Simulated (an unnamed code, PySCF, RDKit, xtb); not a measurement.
# Solving Si2H3OF, step by step, part 2 of 2

Only the formula Si2H3OF is given. Aim: find the structure of lowest free energy at 298.15 K, then its properties.

xtb, the unnamed code and PySCF; isolated molecules.

**12. Density, orbitals and dipole (PBE0/def2-TZVPD)**

Contents of input.yaml:

```yaml
crystal:
  periodic: [false, false, false]
  atoms:
    - {symbol: F, position_ang: [0.746920, 0.340355, -0.935390]}
    - {symbol: O, position_ang: [-0.142205, 0.936439, 1.368451]}
    - {symbol: Si, position_ang: [0.134978, 1.630944, -0.111819]}
    - {symbol: Si, position_ang: [-0.009691, -0.519630, 2.204892]}
    - {symbol: H, position_ang: [-0.831654, -1.563832, 1.534214]}
    - {symbol: H, position_ang: [-0.509095, -0.297238, 3.586670]}
    - {symbol: H, position_ang: [1.414845, -0.949412, 2.247326]}
basis:
  gaussian:
    orbitals: def2-TZVPD
hamiltonian:
  xc: {name: PBE0}
output: {forces: true, orbitals: {seedname: orbitals}}
```

Launch:

```console
$ dft run input.yaml --threads 2 --pin off --max-ram 4350MiB --events-out events.jsonl --progress --plain --runs-dir runs
```

The program printed, shortened:

```text
Warning: RAYON_NUM_THREADS=2 ignored (pool sized by the plan → 2); use --threads N
Functional definition: PBE0
  name "PBE0"
[...]
1126 factors; their error is unknown
[...]
mean field -20562.19165408 eV, -755.6466057333 hartree, gradient 3.8e-5 eV, S^2 0.000000; 0 other end points of the search recorded, 0 dependent functions left out
[...]
reference -20562.19169211 eV, -755.6466071310 hartree; 24, 24 occupied and 169, 169 virtual orbitals, 1126 factors
Total energy: -20562.19169211 eV, -755.6466071310 hartree
Atom 0 at     0.746920     0.340355    -0.935390 Å, force    -0.277328     0.655096     0.312149 eV/Å
Atom 1 at    -0.142205     0.936439     1.368451 Å, force     0.158479    -0.170648    -0.358415 eV/Å
Atom 2 at     0.134978     1.630944    -0.111819 Å, force     0.166090    -1.101280     0.427406 eV/Å
Atom 3 at    -0.009691    -0.519630     2.204892 Å, force    -0.022523     0.448999    -0.313311 eV/Å
Atom 4 at    -0.831654    -1.563832     1.534214 Å, force     0.049747     0.090762     0.034521 eV/Å
Atom 5 at    -0.509095    -0.297238     3.586670 Å, force     0.021474     0.026312    -0.090678 eV/Å
Atom 6 at     1.414845    -0.949412     2.247326 Å, force    -0.095938     0.050759    -0.011672 eV/Å
Dipole moment:    -0.060548     0.015505     0.178006 e Å
```

Wall time 5.4 s (2 threads of Arm Neoverse V2, shared host).

**13. Frequencies after a tight-binding relaxation (GFN2-xTB)**

Contents of start.xyz:

```xyz
7
c441b
F      0.746920     0.340355    -0.935390
O     -0.142205     0.936439     1.368451
Si     0.134978     1.630944    -0.111819
Si    -0.009691    -0.519630     2.204892
H     -0.831654    -1.563832     1.534214
H     -0.509095    -0.297238     3.586670
H      1.414845    -0.949412     2.247326
```

Launch:

```console
$ xtb start.xyz --gfn 2 --ohess tight
```

The program printed, shortened:

```text
* xtb version 6.7.1
[...]
          :  # basis functions                  31          :
[...]
          :  # electrons                        24          :
[...]
          :  Hamiltonian                  GFN2-xTB          :
[...]
          :  net charge                          0          :
          :  unpaired electrons                  0          :
[...]
   *** convergence criteria satisfied after 12 iterations ***
[...]
   *** GEOMETRY OPTIMIZATION CONVERGED AFTER 10 ITERATIONS ***
[...]
   *** convergence criteria satisfied after 3 iterations ***
[...]
         ::                     SUMMARY                     ::
         :::::::::::::::::::::::::::::::::::::::::::::::::::::
         :: total energy             -13.918641533119 Eh    ::
         :: gradient norm              0.000268519369 Eh/a0 ::
         :: HOMO-LUMO gap              3.729997673241 eV    ::
         ::.................................................::
         :: SCC energy               -13.984623349999 Eh    ::
         :: -> isotropic ES            0.050963019836 Eh    ::
         :: -> anisotropic ES         -0.002720616657 Eh    ::
         :: -> anisotropic XC         -0.005273516567 Eh    ::
         :: -> dispersion             -0.004355850578 Eh    ::
         :: repulsion energy           0.065981816880 Eh    ::
         :: add. restraining           0.000000000000 Eh    ::
         :: total charge              -0.000000000000 e     ::
         :::::::::::::::::::::::::::::::::::::::::::::::::::::
[...]
        12        2.0000           -0.3810102             -10.3678 (HOMO)
        13                         -0.2439353              -6.6378 (LUMO)
[...]
     #   Z          covCN         q      C6AA      α(0)
     1   9          0.704    -0.290    12.216     4.127
     2   8          1.540    -0.439    21.708     6.285
     3  14          1.540     0.511   183.054    28.828
     4  14          3.592     0.526    97.569    18.979
     5   1          0.919    -0.100     5.552     3.685
     6   1          0.919    -0.108     5.868     3.789
     7   1          0.919    -0.100     5.553     3.685
[...]
          | TOTAL ENERGY              -13.918641533120 Eh   |
          | TOTAL ENTHALPY            -13.881754320857 Eh   |
          | TOTAL FREE ENERGY         -13.917733211912 Eh   |
          | GRADIENT NORM               0.000268463909 Eh/α |
[...]
```

**14. Electronic excitations (TD-B3LYP/def2-SVPD)**

An in-house driver calls PySCF's response routines at TD-B3LYP/def2-SVPD; it has no typed input.

The program printed:

```text
coarse grid: 7280 points
cycle   1  E = -755.4473988720  dE =  1.769e-01  |g| = 9.067e-01  |ddm| = 2.964e+00
cycle   2  E = -754.9132363498  dE =  5.342e-01  |g| = 1.863e+00  |ddm| = 2.185e+00
cycle   3  E = -755.5962152912  dE = -6.830e-01  |g| = 1.580e-01  |ddm| = 1.493e+00
cycle   4  E = -755.5991791746  dE = -2.964e-03  |g| = 1.226e-01  |ddm| = 2.532e-01
cycle   5  E = -755.6017145054  dE = -2.535e-03  |g| = 1.445e-02  |ddm| = 8.545e-02
cycle   6  E = -755.6017730552  dE = -5.855e-05  |g| = 1.961e-03  |ddm| = 2.332e-02
cycle   7  E = -755.6017740604  dE = -1.005e-06  |g| = 3.667e-04  |ddm| = 3.557e-03
final grid: 62784 points
cycle   8  E = -755.7013955921  dE = -5.128e-06  |g| = 1.749e-03  |ddm| = 2.158e-02
cycle   9  E = -755.7013945804  dE =  1.012e-06  |g| = 2.965e-03  |ddm| = 3.575e-03
cycle  10  E = -755.7013961333  dE = -1.553e-06  |g| = 2.058e-04  |ddm| = 2.235e-03
cycle  11  E = -755.7013961402  dE = -6.877e-09  |g| = 1.401e-04  |ddm| = 3.379e-04
cycle  12  E = -755.7013961436  dE = -3.434e-09  |g| = 2.074e-05  |ddm| = 1.067e-04
cycle  13  E = -755.7013961437  dE = -9.322e-11  |g| = 3.330e-06  |ddm| = 2.899e-05
converged SCF energy = -755.7013961437

Static polarisability (au): isotropic 58.943, principal 53.517 54.038 69.274

Singlet excitations
state   eV       nm        f      main configurations
  1   5.3916    230.0   0.13012   H->L 0.98
  2   6.0305    205.6   0.00013   H-1->L 0.95
  3   6.3468    195.3   0.02780   H-2->L 0.94
  4   6.9233    179.1   0.25627   H->L+1 0.93
  5   7.3163    169.5   0.11336   H->L+2 0.95
  6   7.5440    164.3   0.00175   H-3->L 0.95
  7   7.6953    161.1   0.00181   H-1->L+1 0.92
  8   7.7306    160.4   0.00008   H-2->L+1 0.98

Triplet excitations (Tamm-Dancoff, eV): 3.1945 5.7653 5.8223
```

The roots found:

```csv
excited state,energy (eV),strength
1,5.392,0.1301
2,6.030,0.0001
3,6.347,0.0278
4,6.923,0.2563
5,7.316,0.1134
6,7.544,0.0018
7,7.695,0.0018
8,7.731,0.0001
```

**15. NMR shieldings (GIAO PBE0/pcSseg-1)**

An in-house driver calls PySCF's response routines at GIAO PBE0/pcSseg-1; it has no typed input.

The program printed:

```text
coarse grid: 7280 points
cycle   1  E = -755.3243678867  dE =  1.701e-01  |g| = 8.949e-01  |ddm| = 2.382e+00
cycle   2  E = -754.9949643805  dE =  3.294e-01  |g| = 1.597e+00  |ddm| = 1.397e+00
cycle   3  E = -755.4599601712  dE = -4.650e-01  |g| = 1.387e-01  |ddm| = 9.738e-01
cycle   4  E = -755.4626034555  dE = -2.643e-03  |g| = 8.740e-02  |ddm| = 1.357e-01
cycle   5  E = -755.4637583274  dE = -1.155e-03  |g| = 1.073e-02  |ddm| = 4.410e-02
cycle   6  E = -755.4637821850  dE = -2.386e-05  |g| = 1.836e-03  |ddm| = 1.179e-02
cycle   7  E = -755.4637828812  dE = -6.962e-07  |g| = 2.709e-04  |ddm| = 1.854e-03
final grid: 62784 points
cycle   8  E = -755.5005674863  dE = -4.709e-06  |g| = 6.670e-03  |ddm| = 7.473e-03
cycle   9  E = -755.5005509044  dE =  1.658e-05  |g| = 1.164e-02  |ddm| = 9.275e-03
cycle  10  E = -755.5005746332  dE = -2.373e-05  |g| = 5.240e-04  |ddm| = 6.402e-03
cycle  11  E = -755.5005746747  dE = -4.149e-08  |g| = 2.131e-04  |ddm| = 4.189e-04
cycle  12  E = -755.5005746813  dE = -6.575e-09  |g| = 2.811e-05  |ddm| = 1.116e-04
cycle  13  E = -755.5005746814  dE = -1.201e-10  |g| = 4.885e-06  |ddm| = 2.252e-05
converged SCF energy = -755.5005746814

GIAO shielding tensors (ppm)
atom      isotropic    diamagn.    paramagn.     s11        s22        s33       span
  0 F      133.222     475.326    -342.104   -148.916    210.217    338.365    487.282
  1 O      165.093     400.763    -235.670     -4.331    227.830    271.779    276.110
  2 Si     312.136     876.624    -564.488     95.552    319.072    521.784    426.232
  3 Si     393.199     878.031    -484.833    354.062    367.451    458.083    104.021
  4 H       26.133      29.376      -3.242     22.975     24.812     30.612      7.638
  5 H       26.440      27.478      -1.038     23.297     24.889     31.134      7.837
  6 H       26.134      28.712      -2.578     22.976     24.810     30.616      7.640
```

Isotropic shieldings, averaged over atoms that the bond graph makes equivalent (absolute, not shifts):

```csv
atoms,shielding (ppm)
F1,133.2
O2,165.1
Si3,312.1
Si4,393.2
"H5, H6, H7",26.24
```

**16. The cation at the same geometry (PBE0/def2-TZVPD)**

Changes to input.yaml since step 12:

```diff
@@ -11,6 +11,5 @@
 basis:
-  gaussian:
-    orbitals: def2-TZVPD
-hamiltonian:
-  xc: {name: PBE0}
-output: {forces: true, orbitals: {seedname: orbitals}}
+  gaussian: {orbitals: def2-TZVPD}
+total_charge: 1
+magnetization: {spin_polarized: true, initial_magnetization: 1}
+hamiltonian: {xc: {name: PBE0}}
```

Launch:

```console
$ dft run input.yaml --threads 2 --pin off --max-ram 4350MiB --events-out events.jsonl --progress --plain --runs-dir runs
```

The program printed:

```text
Warning: RAYON_NUM_THREADS=2 ignored (pool sized by the plan → 2); use --threads N
Functional definition: PBE0
  name "PBE0"
  parameter a = 0.25
  parameter kappa = 0.804
  parameter beta = 0.06672455060314922
  exchange = (1 - a)*pbe_x(kappa = kappa, mu = beta*pi^2/3) + a*exact_x
  correlation = pbe_c(beta = beta)
1126 factors; their error is unknown
mean field evaluation 1: about -20534.8301 eV, gradient 7.2e1 eV
mean field evaluation 2: about -20416.6891 eV, gradient 1.6e2 eV
mean field evaluation 4: about -20550.0931 eV, gradient 2.5e1 eV
mean field evaluation 8: about -20551.9156 eV, gradient 2.1e-1 eV
mean field evaluation 16: about -20551.9402 eV, gradient 1.9e-3 eV
mean field evaluation 32: about -20551.0048 eV, gradient 8.2e0 eV
mean field -20551.94018766 eV, -755.2698712911 hartree, gradient 1.3e-5 eV, S^2 0.754613; 6 other end points of the search recorded, 0 dependent functions left out
reference -20551.94022702 eV, -755.2698727377 hartree; 24, 23 occupied and 169, 170 virtual orbitals, 1126 factors
Total energy: -20551.94022702 eV, -755.2698727377 hartree
```

Wall time 16 s (2 threads of Arm Neoverse V2, shared host); peak memory 0.6 GiB.

Difference from the parent: 10.25 eV.

**17. The anion at the same geometry (PBE0/def2-TZVPD)**

Changes to input.yaml since step 16:

```diff
@@ -1 +1,3 @@
+basis:
+  gaussian: {orbitals: def2-TZVPD}
 crystal:
@@ -10,6 +12,5 @@
     - {symbol: H, position_ang: [1.414845, -0.949412, 2.247326]}
-basis:
-  gaussian: {orbitals: def2-TZVPD}
-total_charge: 1
+total_charge: -1
 magnetization: {spin_polarized: true, initial_magnetization: 1}
 hamiltonian: {xc: {name: PBE0}}
+scf: {lower_state_search: off}
```

Launch:

```console
$ dft run input.yaml --threads 2 --pin off --max-ram 4350MiB --events-out events.jsonl --progress --plain --runs-dir runs
```

The program printed, shortened:

```text
Warning: RAYON_NUM_THREADS=2 ignored (pool sized by the plan → 2); use --threads N
Functional definition: PBE0
  name "PBE0"
[...]
1126 factors; their error is unknown
[...]
mean field -20562.28299878 eV, -755.6499625892 hartree, gradient 6.9e-6 eV, S^2 0.760639; 0 other end points of the search recorded, 0 dependent functions left out
reference -20562.28303982 eV, -755.6499640973 hartree; 25, 24 occupied and 168, 169 virtual orbitals, 1126 factors
Total energy: -20562.28303982 eV, -755.6499640973 hartree
Checks for a lower state left out: stability, starts, cluster_reference, orbital_swaps, neighbouring_geometries, increment
```

Run time: 5.1 s. Hardware: 2 threads of Arm Neoverse V2, shared host.

Parent less the species with the added electron: 0.09 eV.

**18. The triplet at the same geometry (PBE0/def2-TZVPD)**

Changes to input.yaml since step 17:

```diff
@@ -1,3 +1 @@
-basis:
-  gaussian: {orbitals: def2-TZVPD}
 crystal:
@@ -12,5 +10,9 @@
     - {symbol: H, position_ang: [1.414845, -0.949412, 2.247326]}
-total_charge: -1
-magnetization: {spin_polarized: true, initial_magnetization: 1}
-hamiltonian: {xc: {name: PBE0}}
-scf: {lower_state_search: off}
+basis:
+  gaussian:
+    orbitals: def2-TZVPD
+hamiltonian:
+  xc: {name: PBE0}
+magnetization:
+  spin_polarized: true
+  initial_magnetization: 2
```

Launch:

```console
$ dft run input.yaml --threads 2 --pin off --max-ram 4350MiB --events-out events.jsonl --progress --plain --runs-dir runs
```

The program printed:

```text
Warning: RAYON_NUM_THREADS=2 ignored (pool sized by the plan → 2); use --threads N
Functional definition: PBE0
  name "PBE0"
  parameter a = 0.25
  parameter kappa = 0.804
  parameter beta = 0.06672455060314922
  exchange = (1 - a)*pbe_x(kappa = kappa, mu = beta*pi^2/3) + a*exact_x
  correlation = pbe_c(beta = beta)
1126 factors; their error is unknown
mean field evaluation 1: about -20553.0279 eV, gradient 4.3e1 eV
mean field evaluation 2: about -20520.3848 eV, gradient 9.3e1 eV
mean field evaluation 4: about -20558.8982 eV, gradient 8.7e0 eV
mean field evaluation 8: about -20559.1190 eV, gradient 1.1e-1 eV
mean field evaluation 16: about -20559.1435 eV, gradient 5.7e-5 eV
mean field -20559.14351341 eV, -755.5345886297 hartree, gradient 1.8e-5 eV, S^2 2.001704; 0 other end points of the search recorded, 0 dependent functions left out
reference -20559.14355082 eV, -755.5345900045 hartree; 25, 23 occupied and 168, 170 virtual orbitals, 1126 factors
Total energy: -20559.14355082 eV, -755.5345900045 hartree
```

It took 6.9 s on 2 threads of Arm Neoverse V2, shared host; peak memory 0.54 GiB.

It lies 3.05 eV above the singlet.

**19. Stability of the closed-shell solution (PBE0/def2-SVP)**

Contents of calc.py:

```python
from pyscf import gto, dft

molecule = gto.Mole()
molecule.atom = '''
F    0.746920   0.340355  -0.935390
O   -0.142205   0.936439   1.368451
Si   0.134978   1.630944  -0.111819
Si  -0.009691  -0.519630   2.204892
H   -0.831654  -1.563832   1.534214
H   -0.509095  -0.297238   3.586670
H    1.414845  -0.949412   2.247326
'''
molecule.verbose = 3
molecule.max_memory = 3100
molecule.spin = 0
molecule.charge = 0
molecule.basis = 'def2-svp'
molecule.build()

mf = dft.RKS(molecule)
mf.xc = 'pbe0'
mf = mf.density_fit(auxbasis='def2-universal-jkfit')
mf.grids.level = 3
mf.max_cycle = 100
mf.kernel()
if not mf.converged:
    mf = mf.newton().run(mf.mo_coeff, mf.mo_occ)

energy = mf.e_tot
print('E(%s) = %.9f' % ('PBE0', energy))
mo_i, mo_e, stable_i, stable_e = mf.stability(internal=True, external=True, return_status=True)
print('stable: internal', stable_i, 'external', stable_e)
```

Launch:

```console
$ OMP_NUM_THREADS=2 python calc.py
```

The program printed:

```text
converged SCF energy = -755.211205077902
E(PBE0) = -755.211205078
<class 'pyscf.df.df_jk.DFRKS'> wavefunction is stable in the internal stability analysis
<class 'pyscf.df.df_jk.DFRKS'> wavefunction is stable in the real -> complex stability analysis
<class 'pyscf.df.df_jk.DFRKS'> wavefunction is stable in the RHF/RKS -> UHF/UKS stability analysis
stable: internal True external True
```

**20. Summary of results**

This closing draws on all 2 parts.

```
                                                        quantity                                                                     value
                                          lowest structure found                                                 F[Si]O[SiH3], singlet, Cs
                                                   next finalist                         F[SiH2]O[SiH], singlet, 12.4 kcal/mol higher in G
                       share at equilibrium, among the finalists                                                                   100.0 %
                                                          funnel  45 starts, 33 minima at GFN2-xTB, 13 screening runs, 4 relaxed, 3 ranked
harmonic wavenumbers, lowest and highest (B3LYP-D3(BJ)/def2-SVP)                                                          69 and 2256 cm⁻¹
                             rotational constants, same geometry                                             0.3672, 0.08603, 0.07147 cm⁻¹
                                 dipole moment (PBE0/def2-TZVPD)                                                                    0.91 D
                                   HOMO energy (PBE0/def2-TZVPD)                                                                  -7.96 eV
                                   LUMO energy (PBE0/def2-TZVPD)                                                                  -1.91 eV
                                 HOMO–LUMO gap (PBE0/def2-TZVPD)                                                                   6.04 eV
                          lowest excitation (TD-B3LYP/def2-SVPD)                                                       5.39 eV (f = 0.130)
                    strongest of the states computed, same level                                                       6.92 eV (f = 0.256)
             lowest triplet excitation, same level, Tamm-Dancoff                                                                   3.19 eV
                                      vertical ionisation energy                                                                  10.25 eV
                                      vertical electron affinity                                                                   0.09 eV
                                   vertical triplet less singlet                                                                  +3.05 eV
```

What this shows: The lowest structure found is `F[Si]O[SiH3]`. The margin of 12.4 kcal/mol over the next finalist is beyond the usual error of the last level; it says nothing of structures that weren't ranked. GFN2-xTB, HF/STO-3G, r2SCAN-D4/def2-SVP, B3LYP-D3(BJ)/def2-SVP, HF/def2-TZVP and MP2/def2-TZVP already put its bonding pattern lowest among the structures in one piece. Lowest found is not proven lowest: the search is finite, and each finalist counts with one conformer. Patterns outside the rules of the enumeration were met only by chance.
